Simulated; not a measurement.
Working through vertical energies of changing the electron count of C2H5ClOSi, SMILES C[SiH](Cl)C=O

With the Python package of the program (0.2.0).

Notebook, run cell by cell (the value of a cell's last expression is shown):

**Cell 1**
```python
import dft as az


def single_point(molecule, charge=0, unpaired=0):
    calc = molecule.calculation().basis(gaussian="def2-SVP").functional("pbe", dispersion="d4")
    if charge:
        calc = calc.charge(charge)
    if unpaired:
        calc = calc.spin("collinear", total=unpaired)
    return calc.run(threads=1).report["free_energy_ev"]
```

**Cell 2**
```python
GEOMETRY = """
C    -0.67920    1.18310    0.12210
Si   -0.20320   -0.46040   -0.43830
Cl    0.38590   -0.33030   -2.41170
C     1.25780   -1.16240    0.59220
O     1.27090   -0.86950    1.75840
H     0.10750    1.95050    0.08190
H    -1.49400    1.62570   -0.52790
H    -1.07250    1.22280    1.12840
H    -1.37370   -1.35090   -0.42020
H     1.88360   -1.85970    0.11800
"""
```

**Cell 3**
```python
c2h5closi = az.Crystal.molecule()
for line in GEOMETRY.strip().splitlines():
    symbol, *xyz = line.split()
    c2h5closi = c2h5closi.atom(symbol, [float(v) for v in xyz])
```

**Cell 4**
```python
parent = single_point(c2h5closi, 0, 0)
cation = single_point(c2h5closi, 1, 1)
print(f"E(N)   = {parent:.5f} eV")
print(f"E(N-1) = {cation:.5f} eV  (1 unpaired)")
print(f"vertical ionisation energy {cation - parent:.3f} eV")
```
Output:
```text
E(N)   = -24579.84618 eV
E(N-1) = -24570.81005 eV  (1 unpaired)
vertical ionisation energy 9.036 eV
```

At this unrelaxed geometry removing an electron costs 9.04 eV.

What to keep in mind:
- Total energies depend on the basis set; only differences at equal settings carry meaning.
- The geometry is a force-field or estimated start, not a minimum of this method, and the basis set is short of its limit. All parts are taken at fixed geometry, without zero-point energy. At an unrelaxed start these energies can be a whole eV from those at the minimum, and a small affinity can change sign.
- Wall time of the script: 5.9 s on 1 thread of Intel(R) Xeon(R) Processor @ 2.30GHz (shared host), peak memory 0.27 GiB.
